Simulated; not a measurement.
Run this with the DFT code, driven from Python and show what comes out.

Contents of `ch7osi2.xyz`:
```text
11

C    -1.19740    1.51560    0.17640
Si   -0.93190   -0.05750    0.99370
O     0.58690   -0.61180    0.79630
Si    1.67560   -1.24670   -0.36110
H    -1.11420    1.47570   -0.93700
H    -0.56130    2.34950    0.52520
H    -2.23990    1.90930    0.35620
H    -1.84200   -1.06640    0.50430
H     2.95950   -1.46260    0.24750
H     1.69620   -0.31320   -1.47570
H     1.03380   -2.54890   -0.80520
```

Script `tae_ch7osi2.py`:
```python
from collections import Counter

import dft as az


def energy(molecule, charge=0, unpaired=0):
    calc = molecule.calculation().basis(gaussian="pcseg-2").functional("HF")
    if charge:
        calc = calc.charge(charge)
    if unpaired:
        calc = calc.spin("collinear", total=unpaired)
    return calc.run().report["free_energy_ev"]

ch7osi2 = az.Crystal.molecule_from_extxyz("ch7osi2.xyz")

unpaired = {"C": 2, "Si": 2, "O": 2, "H": 1}
counts = Counter(site.symbol for site in ch7osi2.cartesian_sites)
atom_energy = {s: energy(az.Crystal.molecule().atom(s, (0, 0, 0)), 0, unpaired[s]) for s in counts}
whole = energy(ch7osi2, 0, 1)
for s, e in atom_energy.items():
    print(f"{s:2s} x{counts[s]}  {e:14.5f} eV")
print(f"CH7OSi2: {whole:.5f} eV")
split = sum(counts[s] * e for s, e in atom_energy.items()) - whole
print(f"atomisation energy (no zero-point term): {96.485332 * split:.1f} kJ/mol, {split / sum(counts.values()):.3f} eV an atom")
```

```console
$ python tae_ch7osi2.py
C  x1     -1025.57193 eV
Si x2     -7859.95751 eV
O  x1     -2035.71309 eV
H  x7       -13.60238 eV
CH7OSi2: -18905.99049 eV
atomisation energy (no zero-point term): 2853.4 kJ/mol, 2.689 eV an atom
```

2853.4 kJ/mol from the electronic energies, without the zero-point term.

Reading the output:
- Total energies depend on the basis set; only differences at equal settings carry meaning.
- The geometry is a force-field or estimated start, not a minimum of this method, and the basis set is short of its limit. All parts are taken at fixed geometry, without zero-point energy.
- The species is open-shell (spin multiplicity 2).
- Hartree-Fock leaves correlation out, so bond, atomisation and ionisation energies come out well too low.
- Wall time of the script: 8.2 s on 1 thread of Arm Neoverse V2 (shared host), peak memory 0.66 GiB.

(Lines on the test bed's own set-up are left out of the output.)
